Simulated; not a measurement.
# FeNi: the cost of one run

Program: an electronic-structure code. Level of theory: DFT PBE, scalar-relativistic, plane waves, PAW. These are calculated values, not measurements.

### Step 1. Starting point

The cell holds 12 atoms (Fe6Ni6): a = 5.015 Å, b = 5.015 Å, c = 6.142 Å, α = 90.00°, β = 90.00°, γ = 120.00°.

The sites of an ideal fcc lattice, at a guessed lattice constant, take 6 Fe, 6 Ni (sublattices apart by semicolons), with a shake of 0.02 Å. Warren-Cowley parameters of the first shell (negative: unlike neighbours preferred): Fe-Ni +0.11. In a cell this small the draw can fall short of the order aimed at.

Coordinates:

```
Fe Ni
1.0
    -3.54632   -3.54632    0.00000
     0.00000    3.54632    3.54632
    -3.54632    3.54632   -3.54632
Fe Ni
6 6
Direct
  0.83908 0.16909 0.66760
  0.67053 0.34079 0.33768
  0.15732 0.32968 0.32742
  0.83502 0.67613 0.66641
  0.67154 0.83322 0.33561
  0.17020 0.83550 0.33290
  0.49942 0.00465 0.00088
  0.99846 0.99549 0.00381
  0.33112 0.16209 0.67261
  0.49342 0.49522 0.99908
  0.99769 0.49478 0.00395
  0.33542 0.66840 0.66938
```

### Step 2. Relaxing on a coarse mesh

A cheap relaxation: coarse mesh, no symmetry, loose thresholds.

Input file input.yaml:

```yaml
crystal:
  lattice:
    - [-3.54632298, -3.54632298, 0.0]
    - [0.0, 3.54632298, 3.54632298]
    - [-3.54632298, 3.54632298, -3.54632298]
  atoms:
    - { symbol: Fe, position: [0.8390833452, 0.1690928614, 0.6676049134], spin: 4.0 }
    - { symbol: Fe, position: [0.6705313999, 0.3407926668, 0.3376807524], spin: 4.0 }
    - { symbol: Fe, position: [0.1573200323, 0.3296828356, 0.3274180725], spin: 4.0 }
    - { symbol: Fe, position: [0.8350160816, 0.6761254204, 0.6664104598], spin: 4.0 }
    - { symbol: Fe, position: [0.6715403214, 0.8332166122, 0.3356142942], spin: 4.0 }
    - { symbol: Fe, position: [0.1702041687, 0.8354977804, 0.3329020197], spin: 4.0 }
    - { symbol: Ni, position: [0.4994190454, 0.0046516645, 0.0008777672], spin: 2.0 }
    - { symbol: Ni, position: [0.9984647438, 0.9954859623, 0.0038056412], spin: 2.0 }
    - { symbol: Ni, position: [0.3311223739, 0.1620889621, 0.6726077725], spin: 2.0 }
    - { symbol: Ni, position: [0.4934215705, 0.4952215147, 0.9990795517], spin: 2.0 }
    - { symbol: Ni, position: [0.9976866866, 0.4947826615, 0.0039511119], spin: 2.0 }
    - { symbol: Ni, position: [0.3354235363, 0.6684006672, 0.669375206], spin: 2.0 }
  symmetry: { detect: false }
basis:
  ecutwfc: 420
kpoints:
  mp_grid: { grid: [3, 3, 2], shift: [0.0, 0.0, 0.5] }
hamiltonian:
  xc: pbe
scf:
  occupations: { method: gaussian, width: 0.1 }
  lower_state_search: "off"
output:
  forces: true
  stress: true
  eigenvalues: true
  populations: true
magnetization:
  spin_polarized: true
relax:
  adjacent_minimum: "off"
  f_tol: 0.04
  max_steps: 50
  cell: { stress_tol: 0.3 }
```

Command:

```sh
> dft run input.yaml --threads 4 --pin off --max-ram 9216MiB --backend cpu --events-out ev --progress --plain --runs-dir out
```

**Question.** How long does this run take on 4 threads of Intel Xeon Platinum 8375C at 2.90GHz (Ice Lake), shared host, and how much memory does it need?

About 78 s, with a peak of 0.89 GiB.
